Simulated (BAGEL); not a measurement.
# CH3AlO2S (SMILES O[CH]1[S][Al]1[OH]): B3LYP/6-31G(d) (density fitting with qzvpp-jkfit, spherical functions)

What is the energy change on altering one bond length of CH3AlO2S at B3LYP/6-31G* (density fitting with qzvpp-jkfit, spherical functions)? 

Program for the calculation: BAGEL 1.2.2.

1 further run of the same task is left out (set aside as unsound or not needed).

## 1. The structure to begin with

CH3AlO2S has 8 atoms, charge 0, and is taken as a singlet. As SMILES, `O[CH]1[S][Al]1[OH]`. The coordinates come from a PBE0-D4/def2-TZVP relaxation. This is one conformer, not always the lowest.

Bond lengths: O1–C2 1.376 Å, C2–Al4 1.913 Å, S3–Al4 2.106 Å, Al4–O5 1.678 Å, O1–H6 0.964 Å, C2–H7 1.090 Å, O5–H8 0.955 Å. Angles: O1–C2–Al4 121.2°, C2–Al4–S3 59.3°, C2–Al4–O5 149.7°, S3–Al4–O5 151.0°, O1–C2–H7 113.4°, Al4–C2–H7 123.4°, C2–O1–H6 109.7°, Al4–O5–H8 125.7°. A long bond or contact: C2–S3 1.996 Å.

## 2. The energy at B3LYP/6-31G(d) (density fitting with qzvpp-jkfit, spherical functions)

File calc.json:

```json
{ "bagel": [

{
  "title": "molecule",
  "basis": "6-31gs.json",
  "df_basis": "qzvpp-jkfit",
  "angstrom": true,
  "geometry": [
    { "atom": "O", "xyz": [   -0.016800,    1.792800,    0.704500 ] },
    { "atom": "C", "xyz": [    0.488300,    0.808600,   -0.113900 ] },
    { "atom": "S", "xyz": [    1.433800,   -0.664600,    0.845000 ] },
    { "atom": "Al", "xyz": [   -0.354900,   -0.904000,   -0.241400 ] },
    { "atom": "O", "xyz": [   -1.617000,   -1.859200,   -0.797900 ] },
    { "atom": "H", "xyz": [    0.695400,    2.375300,    0.990600 ] },
    { "atom": "H", "xyz": [    1.208900,    1.178900,   -0.843400 ] },
    { "atom": "H", "xyz": [   -1.745500,   -2.784800,   -0.599400 ] }
  ]
},
{ "title": "ks", "xc_func": "b3lyp", "charge": 0 },
{ "title": "print", "file": "orbitals.molden", "orbitals": true }

]}
```

The basis set 6-31G* is read from a file made from the Basis Set Exchange's data (not shown).

Run with:

```
BAGEL_NUM_THREADS=1 BAGEL calc.json > calc.out
```

Log:

```text
* using 1 threads per process

  ===============================================================
  ===============================================================

  *** Geometry ***

  { "atom" : "O", "xyz" : [     -0.031747,      3.387901,      1.331312 ] },
  { "atom" : "C", "xyz" : [      0.922753,      1.528033,     -0.215240 ] },
  { "atom" : "S", "xyz" : [      2.709489,     -1.255912,      1.596819 ] },
  { "atom" : "Al", "xyz" : [     -0.670664,     -1.708312,     -0.456180 ] },
  { "atom" : "O", "xyz" : [     -3.055687,     -3.513379,     -1.507812 ] },
  { "atom" : "H", "xyz" : [      1.314116,      4.488666,      1.871963 ] },
  { "atom" : "H", "xyz" : [      2.284490,      2.227798,     -1.593795 ] },
  { "atom" : "H", "xyz" : [     -3.298517,     -5.262509,     -1.132702 ] },

  Number of auxiliary basis functions:      539

  Since a DF basis is specified, we compute 2- and 3-index integrals:
    o Being stored without compression. Storage requirement is 0.030 GB

  Number of basis functions:       84
  Number of electrons      :       54

    * METHOD: MOLECULE                             0.26

  *** Kohn-Sham DFT ***

    * Removing 15098 points whose weight is below 1.00e-10
    * Grid points: 104150

  === Nuclear Repulsion ===
   261.9275040720

       - DIIS with orbital gradients will be used.

  === KS iteration (b3lyp / 6-31gs.json) ===
      0       -800.88236311          0.14813135           0.36
      1       -779.04402482          0.14328030           0.35
      2       -782.41973685          0.13876629           0.35
      3       -829.26126148          0.05633887           0.34
      4       -830.12887307          0.03402366           0.35
      5       -830.51345391          0.02869485           0.35
      6       -830.58614831          0.02422214           0.35
      7       -830.96752023          0.00772194           0.35
      8       -830.99013479          0.00446889           0.35
      9       -830.99948195          0.00141689           0.35
     10       -831.00034313          0.00045791           0.35
     11       -831.00043891          0.00007287           0.34
     12       -831.00044152          0.00003021           0.35
     13       -831.00044139          0.00002811           0.34
     14       -831.00044217          0.00000278           0.34
     15       -831.00044217          0.00000238           0.34
     16       -831.00044217          0.00000063           0.35
     17       -831.00044217          0.00000027           0.35
     18       -831.00044217          0.00000013           0.35
     19       -831.00044217          0.00000004           0.35
     20       -831.00044217          0.00000001           0.35
     21       -831.00044217          0.00000001           0.35
    * SCF iteration converged.

    * Permanent dipole moment:
           (    0.200397,     0.250392,     0.385707) a.u.

    * METHOD: KS                                   8.10

    * METHOD: PRINT                                0.01

  ===============================================================
```

It took 8.7 s on 1 thread of Arm Neoverse V2, shared host; peak memory 0.44 GiB.

## 3. The distorted shape at the same level

File calc.json:

```json
{ "bagel" : [

{
  "title" : "molecule",
  "basis" : "6-31gs.json",
  "df_basis" : "qzvpp-jkfit",
  "angstrom" : true,
  "geometry" : [
    { "atom" : "O", "xyz" : [   -0.377091,    1.607655,    1.069240 ] },
    { "atom" : "C", "xyz" : [    0.128009,    0.623455,    0.250840 ] },
    { "atom" : "S", "xyz" : [    1.073509,   -0.849745,    1.209740 ] },
    { "atom" : "Al", "xyz" : [   -0.715191,   -1.089145,    0.123340 ] },
    { "atom" : "O", "xyz" : [   -1.977291,   -2.044345,   -0.433160 ] },
    { "atom" : "H", "xyz" : [    0.335109,    2.190155,    1.355340 ] },
    { "atom" : "H", "xyz" : [    1.208900,    1.178900,   -0.843400 ] },
    { "atom" : "H", "xyz" : [   -2.105791,   -2.969945,   -0.234660 ] }
  ]
},
{ "title" : "ks", "xc_func" : "b3lyp" },
{ "title" : "print", "file" : "orbitals.molden", "orbitals" : true }

]}
```

The basis set 6-31G* is read from a file made from the Basis Set Exchange's data (not shown).

Run with:

```
BAGEL_NUM_THREADS=1 BAGEL calc.json > calc.out
```

Log:

```text
* using 1 threads per process

  ===============================================================
  ===============================================================

  *** Geometry ***

  { "atom" : "O", "xyz" : [     -0.712599,      3.038028,      2.020571 ] },
  { "atom" : "C", "xyz" : [      0.241902,      1.178159,      0.474019 ] },
  { "atom" : "S", "xyz" : [      2.028638,     -1.605785,      2.286077 ] },
  { "atom" : "Al", "xyz" : [     -1.351515,     -2.058186,      0.233079 ] },
  { "atom" : "O", "xyz" : [     -3.736538,     -3.863252,     -0.818554 ] },
  { "atom" : "H", "xyz" : [      0.633264,      4.138793,      2.561221 ] },
  { "atom" : "H", "xyz" : [      2.284490,      2.227798,     -1.593795 ] },
  { "atom" : "H", "xyz" : [     -3.979368,     -5.612383,     -0.443443 ] },

  Number of auxiliary basis functions:      539

  Since a DF basis is specified, we compute 2- and 3-index integrals:
    o Being stored without compression. Storage requirement is 0.030 GB

  Number of basis functions:       84
  Number of electrons      :       54

    * METHOD: MOLECULE                             0.26

  *** Kohn-Sham DFT ***

    * Removing 14587 points whose weight is below 1.00e-10
    * Grid points: 104661

  === Nuclear Repulsion ===
   259.6439934649

       - DIIS with orbital gradients will be used.

  === KS iteration (b3lyp / 6-31gs.json) ===
      0       -804.86995344          0.13608015           0.36
      1       -806.27982883          0.11688317           0.35
      2       -785.77205509          0.12617681           0.35
      3       -805.92145343          0.16000759           0.35
      4       -828.55375387          0.06099473           0.35
      5       -830.68731319          0.01911527           0.34
      6       -830.65154994          0.02380279           0.34
      7       -830.75908006          0.01880259           0.35
      8       -830.92019392          0.00411602           0.35
      9       -830.92824406          0.00211555           0.35
     10       -830.93189573          0.00068407           0.35
     11       -830.93212422          0.00037421           0.35
     12       -830.93222018          0.00008124           0.34
     13       -830.93222329          0.00003079           0.35
     14       -830.93222322          0.00003397           0.35
     15       -830.93222372          0.00000802           0.35
     16       -830.93222377          0.00000186           0.35
     17       -830.93222378          0.00000191           0.34
     18       -830.93222378          0.00000040           0.35
     19       -830.93222378          0.00000021           0.35
     20       -830.93222378          0.00000010           0.35
     21       -830.93222378          0.00000007           0.35
     22       -830.93222378          0.00000002           0.35
     23       -830.93222378          0.00000001           0.34
     24       -830.93222378          0.00000000           0.35
    * SCF iteration converged.

    * Permanent dipole moment:
           (    0.370248,     0.428179,     0.093595) a.u.

    * METHOD: KS                                   9.18

    * METHOD: PRINT                                0.01

  ===============================================================
```

Wall time 9.6 s (1 thread of Arm Neoverse V2, shared host); peak memory 0.45 GiB.

## 4. Outcome

Level: B3LYP/6-31G* (density fitting with qzvpp-jkfit, spherical functions).

| quantity | value |
| --- | --- |
| first shape: total energy | -831.00044 Eh |
| first shape: dipole moment | 1.27 D |
| first shape: HOMO energy | -6.43 eV |
| first shape: LUMO energy | -1.30 eV |
| first shape: HOMO–LUMO gap | 5.13 eV |
| distorted shape: total energy | -830.93222 Eh |
| distorted shape: dipole moment | 1.46 D |
| distorted shape: HOMO energy | -6.46 eV |
| distorted shape: LUMO energy | -1.49 eV |
| distorted shape: HOMO–LUMO gap | 4.97 eV |
| energy change with the C2–H7 bond stretched from 1.090 to 1.635 Å | 1.856 eV |

With the C2–H7 bond stretched from 1.090 to 1.635 Å the energy rises by 1.86 eV (179 kJ/mol). The first shape isn't relaxed at this level, so the change isn't measured from a minimum.
